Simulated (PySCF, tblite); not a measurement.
# BrH7PSi4 radical: geometry, infrared bands and EPR parameters

Aim: predict the infrared bands and EPR parameters of BrH7PSi4 radical (`P[Si]1[SiH2][SiH](Br)[SiH2]1`).

Computed with tblite 0.8.0 and PySCF 2.14.0, with density-fitted response routines of our own, on a single molecule in the gas phase. Atoms are numbered from 0 throughout.

## (1) Starting geometry

13 atoms, charge 0, multiplicity 2; geometry from: force field or distance geometry start.

Bonds of the start (Å): P0–Si1 2.21, Si1–Si2 2.23, Si2–Si3 2.23, Si3–Br4 2.26, Si3–Si5 2.23, Si5–Si1 2.23, P0–H6 1.43, P0–H7 1.43, Si2–H8 1.48, Si2–H9 1.47, Si3–H10 1.47, Si5–H11 1.46, Si5–H12 1.46.

## (2) Optimising the geometry with GFN2-xTB

The job: settings as JSON, then the geometry in Å.

```
{"job": {"kind": "relax", "xc": "GFN2-xTB", "basis": "xTB"}, "charge": 0, "multiplicity": 2}
P      2.864000     0.183700     0.497600
Si     1.100100     0.340400    -0.817200
Si    -0.533500     1.630100    -0.022000
Si    -1.858600    -0.127100     0.337000
Br    -3.876000    -0.034100    -0.668400
Si    -0.338600    -1.359700    -0.723200
H      2.668100    -0.654900     1.645200
H      4.039400    -0.110700    -0.268500
H     -0.208900     2.340200     1.232700
H     -1.035300     2.494500    -1.104500
H     -2.065800    -0.482500     1.749500
H      0.134300    -2.446600     0.135600
H     -0.893600    -1.772900    -2.011400
```

Started as:

```
> OMP_NUM_THREADS=1 python probes_run.py task.json out
```

The driver reads the jobs from task.json and runs them one after another.

The log of the run:

```text
step      E/eV     max force
  0    -461.95038    3.146
  1    -462.34519    1.702
  2    -462.63850    1.516
  3    -462.91882    1.197
  4    -463.07437    1.132
  5    -463.14457    0.783
  6    -463.22235    0.550
  7    -463.25577    0.548
  8    -463.30544    0.766
  9    -463.34614    0.638
 10    -463.37102    0.381
 11    -463.38577    0.392
 12    -463.40924    0.376
 13    -463.42657    0.326
 14    -463.43522    0.252
 15    -463.43941    0.187
 16    -463.44260    0.154
 17    -463.44529    0.135
 18    -463.44800    0.151
 19    -463.45045    0.147
 20    -463.45252    0.168
 21    -463.45424    0.143
 22    -463.45568    0.116
 23    -463.45683    0.093
 24    -463.45769    0.075
 25    -463.45838    0.083
 26    -463.45903    0.072
 27    -463.45975    0.086
 28    -463.46071    0.101
 29    -463.46183    0.097
 30    -463.46268    0.063
 31    -463.46308    0.044
 32    -463.46331    0.037
 33    -463.46355    0.050
 34    -463.46393    0.062
 35    -463.46444    0.074
 36    -463.46500    0.078
 37    -463.46555    0.072
 38    -463.46619    0.083
 39    -463.46698    0.090
 40    -463.46785    0.084
 41    -463.46863    0.070
 42    -463.46928    0.069
 43    -463.47000    0.072
 44    -463.47104    0.115
 45    -463.47230    0.123
 46    -463.47334    0.076
 47    -463.47399    0.063
 48    -463.47440    0.045
 49    -463.47477    0.070
 50    -463.47516    0.072
 51    -463.47552    0.047
 52    -463.47589    0.058
 53    -463.47635    0.065
 54    -463.47698    0.080
 55    -463.47775    0.084
 56    -463.47841    0.064
 57    -463.47884    0.043
 58    -463.47916    0.048
 59    -463.47958    0.066
 60    -463.48015    0.068
 61    -463.48079    0.065
 62    -463.48127    0.047
 63    -463.48154    0.042
 64    -463.48177    0.044
 65    -463.48213    0.069
 66    -463.48276    0.092
 67    -463.48379    0.097
 68    -463.48508    0.100
 69    -463.48609    0.093
 70    -463.48665    0.074
 71    -463.48699    0.058
 72    -463.48723    0.038
 73    -463.48767    0.052
 74    -463.48827    0.084
 75    -463.48920    0.122
 76    -463.49021    0.127
 77    -463.49106    0.090
 78    -463.49168    0.048
 79    -463.49214    0.054
 80    -463.49260    0.072
 81    -463.49308    0.065
 82    -463.49344    0.044
 83    -463.49369    0.039
 84    -463.49397    0.049
 85    -463.49432    0.058
 86    -463.49483    0.055
 87    -463.49537    0.043
 88    -463.49554    0.029
 89    -463.49559    0.017
 90    -463.49561    0.012
 91    -463.49563    0.016
 92    -463.49568    0.024
 93    -463.49574    0.027
 94    -463.49585    0.026
 95    -463.49594    0.020
 96    -463.49598    0.012
 97    -463.49600    0.012
 98    -463.49602    0.013
 99    -463.49606    0.016
100    -463.49613    0.024
101    -463.49624    0.026
102    -463.49633    0.020
103    -463.49638    0.016
104    -463.49641    0.012
105    -463.49643    0.009
```

Relaxation path: (not every step is listed)

```
step  energy from step 0 (eV)  largest force (eV/Å)
   0                   0.0000                3.1461
   1                  -0.3948                1.7022
   2                  -0.6881                1.5157
   3                  -0.9684                1.1968
   4                  -1.1240                1.1317
   5                  -1.1942                0.7828
   6                  -1.2720                0.5500
   7                  -1.3054                0.5484
   8                  -1.3551                0.7657
  17                  -1.4949                0.1349
  26                  -1.5086                0.0716
  35                  -1.5141                0.0738
  44                  -1.5207                0.1152
  53                  -1.5260                0.0648
  62                  -1.5309                0.0469
  71                  -1.5366                0.0577
  80                  -1.5422                0.0724
  89                  -1.5452                0.0168
  98                  -1.5456                0.0132
 100                  -1.5457                0.0241
 101                  -1.5459                0.0260
 102                  -1.5460                0.0203
 103                  -1.5460                0.0157
 104                  -1.5460                0.0120
 105                  -1.5460                0.0095
```

Distances of close pairs at the start and the end, largest changes first:

```
   bond  before (Å)  after (Å)  change (Å)
Si1–Si5       2.229      2.400      +0.171
Si1–Si2       2.228      2.381      +0.153
Si3–Si5       2.226      2.356      +0.130
Si2–Si3       2.230      2.354      +0.124
  P0–H6       1.435      1.383      -0.052
  P0–H7       1.434      1.382      -0.051
 P0–Si1       2.206      2.254      +0.048
Si3–Br4       2.256      2.265      +0.009
```

The end geometry stands in the next job.

## (3) Vibrational analysis with GFN2-xTB

The job: settings as JSON, then the geometry in Å.

```
{"job": {"kind": "ir", "xc": "GFN2-xTB", "basis": "xTB"}, "charge": 0, "multiplicity": 2}
P      3.074471     0.428143     0.341681
Si     1.105544     0.340761    -0.751392
Si    -0.507509     1.793640     0.226519
Si    -1.939449    -0.072842     0.312831
Br    -3.551949     0.086488    -1.270118
Si    -0.288271    -1.585024    -0.420055
H      2.917294    -0.824738     0.905470
H      3.814759    -0.093729    -0.702556
H     -0.354163     2.407442     1.552857
H     -0.970542     2.890434    -0.629398
H     -2.784185    -0.397326     1.462928
H      0.046399    -2.607616     0.583324
H     -0.566786    -2.365145    -1.629820
```

The log of the run:

```text
mode    cm-1     km/mol
  1     -53.2      6.69
  2      26.6      3.12
  3      65.0      2.58
  4      67.9      8.36
  5     105.2      1.05
  6     121.8      5.37
  7     200.8      0.77
  8     278.0      2.25
  9     290.9     22.22
 10     317.6      2.62
 11     336.7      7.63
 12     347.8      2.93
 13     379.3      4.20
 14     398.6      3.24
 15     409.5     11.36
 16     437.4     16.03
 17     452.9     37.90
 18     494.0     59.50
 19     529.4     97.17
 20     592.4    555.41
 21     621.1     22.88
 22     668.5     14.91
 23     672.3    184.69
 24     807.3    508.33
 25     825.2      9.68
 26    1169.1     13.28
 27    2158.1    216.05
 28    2173.1    282.60
 29    2207.7    138.35
 30    2209.7    128.61
 31    2219.8    384.82
 32    2291.3     78.89
 33    2384.9    130.18
```

Hardware: 1 thread of Arm Neoverse V2, shared host.

The strongest bands and the atoms that carry them (share of the mass-weighted mode):

```
cm⁻¹  km/mol                                 atoms
 592   555.4  H9 25 %, H8 21 %, H12 18 %, H11 15 %
 672   184.7                              H10 88 %
 807   508.3  H8 28 %, H9 28 %, H11 20 %, H12 19 %
2158   216.1                              H11 93 %
2173   282.6                               H8 91 %
2208   138.3                               H9 82 %
2220   384.8           H10 67 %, H12 17 %, H9 12 %
2385   130.2                      H7 50 %, H6 47 %
```

## (4) g tensor and hyperfine couplings: B3LYP/def2-TZVP-core+pcH-1

Settings changed since step 3:

```diff
@@ -1,2 +1,2 @@
-{"job": {"kind": "ir", "xc": "GFN2-xTB", "basis": "xTB"}, "charge": 0, "multiplicity": 2}
+{"job": {"kind": "epr", "basis": "pcH-1"}, "charge": 0, "multiplicity": 2}
 P      3.074471     0.428143     0.341681
```

Level: UKS B3LYP, def2-TZVP-core on Br, pcH-1 on H P Si, non-relativistic, mean-field spin-orbit, GIAO.

The log of the run:

```text
UKS, coarse grid
  cycle   1  E = -4077.74649769  |g| = 1.57e+00
  cycle   2  E = -4077.76033514  |g| = 4.90e-01
  cycle   3  E = -4077.77350780  |g| = 2.38e-01
  cycle   4  E = -4077.79286764  |g| = 7.33e-02
  cycle   5  E = -4077.79634687  |g| = 9.57e-03
  cycle   6  E = -4077.79637689  |g| = 3.14e-03
  cycle   7  E = -4077.79638211  |g| = 8.82e-04
UKS, final grid
  cycle   1  E = -4077.79634998  |g| = 1.20e-03
  cycle   2  E = -4077.79634901  |g| = 1.79e-03
  cycle   3  E = -4077.79635095  |g| = 7.49e-05
  cycle   4  E = -4077.79635096  |g| = 4.60e-05
  cycle   5  E = -4077.79635096  |g| = 2.03e-05
E = -4077.79635096 Eh   <S^2> = 0.7531 (exact 0.7500)
g shifts (ppm)      1          2          3
  rmc          -133       -133       -133
  gc             14         44         42
  oz_so       -2568       5713       6510
  total       -2687       5625       6419
hyperfine (MHz)  atom isotope    a_iso     a_fc   dipolar eigenvalues
    0   31P      -7.61      -7.83    -14.96     -9.60     24.56
    1  29Si    -352.58    -353.26   -156.55     78.09     78.46
    2  29Si     -14.84     -14.71    -10.68      4.54      6.15
    3  29Si     -53.69     -53.60     -3.29      0.75      2.54
    4  79Br      12.98      10.33    -16.89    -16.15     33.03
    5  29Si      -9.36      -9.24    -10.52      4.57      5.95
    6    1H      28.34      28.33     -3.09      0.11      2.97
    7    1H      50.08      50.08     -2.99     -1.56      4.55
    8    1H      35.33      35.32     -2.08     -0.44      2.52
    9    1H      11.27      11.26     -1.96     -1.30      3.26
   10    1H      12.64      12.64     -0.77     -0.55      1.32
   11    1H      31.73      31.72     -2.05     -0.43      2.48
   12    1H      10.21      10.20     -1.90     -1.30      3.21
```

Run time: 5.5 min. Hardware: 1 thread of Arm Neoverse V2, shared host; peak memory 1.6 GiB.

Principal g values 1.99963, 2.00794, 2.00874; g(iso) = 2.00544, against 2.00232 for a free electron.

Mean a(iso) over the nuclei that a row names, and the largest dipolar term of the row (other rows stand at the frozen geometry):

| nuclei | isotope | a(iso) (MHz) | a(iso) (G, at g = 2.0023) | largest dipolar term (MHz) |
| --- | --- | --- | --- | --- |
| Si1 | 29Si | -352.6 | -125.8 | -156.5 |
| Si3 | 29Si | -53.7 | -19.2 | -3.3 |
| H6, H7 | 1H | 39.2 | 14.0 | 4.5 |
| H8, H11 | 1H | 33.5 | 12.0 | 2.5 |
| Br4 | 79Br | 13.0 | 4.6 | 33.0 |
| H10 | 1H | 12.6 | 4.5 | 1.3 |
| Si2, Si5 | 29Si | -12.1 | -4.3 | -10.7 |
| H9, H12 | 1H | 10.7 | 3.8 | 3.3 |
| P0 | 31P | -7.6 | -2.7 | 24.6 |

Mulliken spin populations:

P0 0.00; Si1 0.87; Si2 0.02; Si3 0.01; Br4 0.02; Si5 0.02; H6 0.01; H7 0.02; H8 0.02; H9 0.00; H10 0.01; H11 0.02; H12 0.00

In first order the couplings over 0.8 MHz of 1H, 79Br, 31P give 416 distinct lines over 80.7 G, if the averaged nuclei exchange fast; the same motion can average rows kept apart here too.

The fields below are evaluated on a grid from the run's orbitals.

ELF in a plane through or near 5 of the atoms.

Values, 10 rows by 14 columns:
```
0.00 0.00 0.00 0.00 0.00 0.00 0.00 0.00 0.00 0.00 0.00 0.00 0.00 0.00
0.00 0.00 0.00 0.00 0.00 0.00 0.00 0.06 0.44 0.17 0.00 0.00 0.00 0.00
0.00 0.00 0.00 0.02 0.01 0.00 0.05 0.68 1.00 0.98 0.06 0.00 0.00 0.00
0.00 0.00 0.07 0.27 0.19 0.19 0.58 0.51 0.94 0.44 0.01 0.04 0.01 0.00
0.00 0.06 0.78 0.81 0.42 0.32 0.16 0.68 0.24 0.06 0.55 0.76 0.41 0.01
0.00 0.14 0.99 0.97 0.19 0.33 0.28 0.29 0.10 0.53 0.28 0.29 0.74 0.05
0.00 0.00 0.07 0.05 0.03 0.39 0.74 0.33 0.26 0.26 0.76 0.83 0.62 0.02
0.00 0.00 0.00 0.00 0.00 0.06 0.66 1.00 0.91 0.01 0.26 0.37 0.08 0.00
0.00 0.00 0.00 0.00 0.00 0.01 0.33 0.98 0.75 0.00 0.00 0.00 0.00 0.00
0.00 0.00 0.00 0.00 0.00 0.00 0.00 0.02 0.00 0.00 0.00 0.00 0.00 0.00
```
The map spans 12.8 Å across and 10.5 Å up, centred on the molecule. Atoms in the plane (x, y in Å): Si1 (-1.1, 0.3), Br4 (3.6, -0.5), H7 (-3.8, 0.2), H9 (1.3, 2.6), H12 (0.3, -2.7).

On the surface of density 0.002 e/bohr³ the electrostatic potential runs from -0.59 V near P0 to 1.65 V near Si3.

The spin density lies nearest to Si1 69 %.

## (5) What came out

| quantity | value |
| --- | --- |
| strongest single infrared mode (GFN2-xTB) | 592 cm⁻¹, 555 km/mol |
| zero-point energy (GFN2-xTB) | 37.5 kcal/mol |
| g(iso) (B3LYP) | 2.00544 |
| ⟨S²⟩ | 0.753 (exact 0.75) |
| largest a(iso) (averaged by class) | 29Si on Si1, -352.6 MHz |
| potential on the surface of density 0.002 e/bohr³, 1st and 99th percentile | -0.59 V and 1.65 V |

What this shows: Relaxing lowered the energy by 1.546 eV in 105 steps; the close pair that moved most is Si1–Si5, from 2.229 to 2.400 Å. The lowest mode is imaginary (53i cm⁻¹), so the xTB geometry is not a minimum: the zero-point energy counts the real modes alone, and all values at this geometry belong to a saddle point. The strongest single mode, at 592 cm⁻¹, is spread over several atoms, H9, H8, H12, H11 among them. GFN2-xTB is a fitted tight-binding method: band positions and strengths are rough. Its intensities can rank the bands wrongly. Most of the unpaired spin sits on Si1 (0.87 e). The isotropic g lies 3.1 ppt above the free-electron value. The hyperfine terms hold no scalar relativity, which the heavier nuclei need. These values are for one conformer; the search (at its own cheap level) found 2 more, at 0.05, 0.16 kcal/mol, and measured spectra average over such forms.
